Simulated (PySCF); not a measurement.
# One shape, several levels: CHClGaNO (SMILES O=C=[N][GaH][Cl])

Wanted: a comparison of 6 runs (HF/STO-3G, HF/3-21G, HF/def2-SVP, CAM-B3LYP/6-31G**, r2SCAN/6-31G**, B3LYP/6-31G*) of CHClGaNO. Input form: a Python script.

The results are computed with PySCF 2.14.0.

**1. Starting point**

CHClGaNO: 6 atoms, total charge 0, spin state singlet. SMILES: `O=C=[N][GaH][Cl]`. The shape is that of a PBE0-D4/def2-TZVP optimisation. This is one conformer, not always the lowest.

Bond lengths: O1–C2 1.163 Å, C2–N3 1.203 Å, N3–Ga4 1.824 Å, Ga4–Cl5 2.132 Å, Ga4–H6 1.540 Å. Angles: O1–C2–N3 176.4°, C2–N3–Ga4 142.4°, N3–Ga4–Cl5 115.2°, N3–Ga4–H6 121.8°, Cl5–Ga4–H6 123.0°.

**2. Energy and forces at HF/STO-3G (run 1)**

calc.py

```python
# O=C=[N][GaH][Cl]
import pyscf.grad
from pyscf import gto, scf

mol = gto.M(
    atom=[
    ('O', (-0.700200, -2.626600, -0.696700)),
    ('C', (-0.691800, -1.486000, -0.467600)),
    ('N', (-0.756800, -0.304700, -0.247900)),
    ('Ga', (0.248500, 1.124400, 0.275700)),
    ('Cl', (2.297400, 0.694600, 0.677800)),
    ('H', (-0.354900, 2.534400, 0.412700)),
],
    verbose=3,
    basis='sto-3g',
    max_memory=1860,
    charge=0,
)

myscf = scf.RHF(mol)
myscf.conv_tol = 1e-10
myscf.kernel()
if not myscf.converged:
    myscf = myscf.newton().run(myscf.mo_coeff, myscf.mo_occ)

e_final = myscf.e_tot
print('E = %.10f Eh' % e_final)
grad = myscf.Gradients().kernel()
myscf.analyze()
```

Started as:

```bash
OMP_NUM_THREADS=1 python calc.py
```

What it wrote:

```text
converged SCF energy = -2521.10525459154
[... 13 lines left out ...]
MO #3   energy= -46.7406124810651  occ= 2
[... 7 lines left out ...]
MO #11  energy= -7.77854703747008  occ= 2
[... 7 lines left out ...]
MO #19  energy= -1.16313556509594  occ= 2
[... 7 lines left out ...]
MO #27  energy= -0.418478056867092 occ= 2
[... 7 lines left out ...]
MO #35  energy= -0.310661696673352 occ= 2
[... 7 lines left out ...]
MO #43  energy= 1.42826036200086   occ= 0
[... 7 lines left out ...]
Dipole moment(X, Y, Z, Debye): -1.52538,  1.87767,  0.01062
```

It took 2.3 s on 1 thread of Intel Xeon Platinum 8488C (Sapphire Rapids), shared host; peak memory 0.12 GiB.

**3. Energy and gradient at HF/3-21G (run 2)**

calc.py

```python
import pyscf.grad
from pyscf import gto, scf

system = gto.Mole()
system.atom = [
    ('O', (-0.700200, -2.626600, -0.696700)),
    ('C', (-0.691800, -1.486000, -0.467600)),
    ('N', (-0.756800, -0.304700, -0.247900)),
    ('Ga', (0.248500, 1.124400, 0.275700)),
    ('Cl', (2.297400, 0.694600, 0.677800)),
    ('H', (-0.354900, 2.534400, 0.412700)),
]
system.basis = '3-21g'
system.spin = 0
system.verbose = 4
system.max_memory = 1860
system.build()

calc0 = scf.RHF(system)
calc0.conv_tol = 1e-10
calc0.kernel()
if not calc0.converged:
    calc0 = calc0.newton().run(calc0.mo_coeff, calc0.mo_occ)

e_final = calc0.e_tot
print(f'total energy: {e_final:.8f} hartree')
grad = calc0.Gradients().kernel()
calc0.analyze()
```

Started as:

```bash
OMP_NUM_THREADS=1 python calc.py
```

What it wrote:

```text
PySCF version 2.14.0

[... 83 lines left out ...]
Two-electron Coulomb Energy =         1491.768402826096235
[... 14 lines left out ...]
MO #12  energy= -7.95645400948566  occ= 2
[... 12 lines left out ...]
MO #25  energy= -1.08759037827245  occ= 2
[... 12 lines left out ...]
MO #38  energy= 0.135756315958681  occ= 0
[... 12 lines left out ...]
MO #51  energy= 0.908534140188795  occ= 0
[... 12 lines left out ...]
MO #64  energy= 3.88015092638098   occ= 0
[... 73 lines left out ...]
Dipole moment(X, Y, Z, Debye): -1.44660,  2.69838,  0.19265
```

Wall time 2.4 s (1 thread of Intel Xeon Platinum 8488C (Sapphire Rapids), shared host); peak memory 0.14 GiB.

**4. Energy and forces at HF/def2-SVP (run 3)**

job.py

```python
from pyscf import gto, scf

system = gto.Mole()
system.atom = '''
O     -1.323186    -4.963555    -1.316572
C     -1.307313    -2.808133    -0.883636
N     -1.430145    -0.575800    -0.468463
Ga     0.469597     2.124808     0.520997
Cl     4.341457     1.312604     1.280856
H     -0.670664     4.789322     0.779890
'''
system.spin = 0
system.max_memory = 1860
system.basis = 'def2-svp'
system.unit = 'bohr'
system.verbose = 3
system.build()

hf = scf.RHF(system)
hf.conv_tol = 1e-10
hf.kernel()
if not hf.converged:
    hf = hf.newton().run(hf.mo_coeff, hf.mo_occ)

e_final = hf.e_tot
print('E(%s) = %.9f' % ('HF', e_final))
grad = hf.nuc_grad_method().kernel()
hf.analyze()
```

Started as:

```bash
OMP_NUM_THREADS=1 python job.py
```

What it wrote:

```text
converged SCF energy = -2550.09172375854
[... 22 lines left out ...]
MO #12  energy= -8.02534116484241  occ= 2
[... 16 lines left out ...]
MO #29  energy= -0.648398491429318 occ= 2
[... 16 lines left out ...]
MO #46  energy= 0.44264853451975   occ= 0
[... 16 lines left out ...]
MO #63  energy= 1.15113309832693   occ= 0
[... 16 lines left out ...]
MO #80  energy= 1.97010528851935   occ= 0
[... 16 lines left out ...]
MO #97  energy= 4.23049020155311   occ= 0
[... 7 lines left out ...]
Dipole moment(X, Y, Z, Debye): -0.59363,  2.64932,  0.38593
```

It took 7.8 s on 1 thread of Intel Xeon Platinum 8488C (Sapphire Rapids), shared host; peak memory 0.2 GiB.

Runs 4 to 5 aren't shown in full; the table further down has their settings and results.

**5. Energy and forces at B3LYP/6-31G(d) (Cartesian functions) (run 6)**

input.py

```python
from pyscf import gto, dft

molecule = gto.M(
    atom='''
O     -0.700200    -2.626600    -0.696700
C     -0.691800    -1.486000    -0.467600
N     -0.756800    -0.304700    -0.247900
Ga     0.248500     1.124400     0.275700
Cl     2.297400     0.694600     0.677800
H     -0.354900     2.534400     0.412700
''',
    basis='6-31g*',
    charge=0,
    verbose=3,
    max_memory=1860,
    cart=True,
)

mf = dft.RKS(molecule)
mf.xc = 'b3lyp'
mf.grids.level = 5
mf.conv_tol = 1e-10
mf.kernel()
if not mf.converged:
    mf = mf.newton().run(mf.mo_coeff, mf.mo_occ)

etot = mf.e_tot
print('E(%s) = %.9f' % ('B3LYP', etot))
grad = mf.nuc_grad_method().kernel()
dip = mf.dip_moment()
pop, q = mf.mulliken_pop()
```

Started as:

```bash
OMP_NUM_THREADS=1 python input.py
```

What it wrote:

```text
converged SCF energy = -2553.5895731696
[... 10 lines left out ...]
Dipole moment(X, Y, Z, Debye): -0.74481,  2.19700,  0.25994
[... 108 lines left out ...]
charge of    5H =      0.08007
```

It took 31 s on 1 thread of Intel Xeon Platinum 8488C (Sapphire Rapids), shared host; peak memory 1 GiB.

**6. All runs side by side**

```csv
run,level,integration grid,Cartesian functions,energy (Eh),dipole moment (D),HOMO energy (eV),LUMO energy (eV),wall time
1,HF/STO-3G,–,no,-2521.105255,2.42,-8.45,3.86,2.3 s
2,HF/3-21G,–,no,-2538.077063,3.07,-11.87,0.91,2.4 s
3,HF/def2-SVP,–,no,-2550.091724,2.74,-12.13,1.17,7.8 s
4,CAM-B3LYP/6-31G** (spherical functions),5,no,-2553.579516,2.43,-10.00,-0.89,64 s
5,r2SCAN/6-31G** (spherical functions),5,no,-2553.393075,2.32,-7.67,-2.38,43 s
6,B3LYP/6-31G* (Cartesian functions),5,yes,-2553.589573,2.33,-8.41,-2.03,31 s
```

**7. Outcome**

```
                       quantity           value
            run 6: total energy  -2553.58957 Eh
           run 6: dipole moment          2.33 D
             run 6: HOMO energy        -8.41 eV
             run 6: LUMO energy        -2.03 eV
           run 6: HOMO–LUMO gap         6.37 eV
run 6: largest force on an atom      1.326 eV/Å
```

In words: The dipole moment (its size) runs from 2.32 D (r2SCAN/6-31G**) to 3.07 D (HF/3-21G). The two ends differ in method and basis. The HOMO–LUMO gap runs from 5.29 eV (r2SCAN/6-31G**) to 13.30 eV (HF/def2-SVP). Totals of different functionals can't be ranked against each other. In run 1 the basis is minimal, so the values are rough. All runs together took 2.5 min, the longest 64 s.
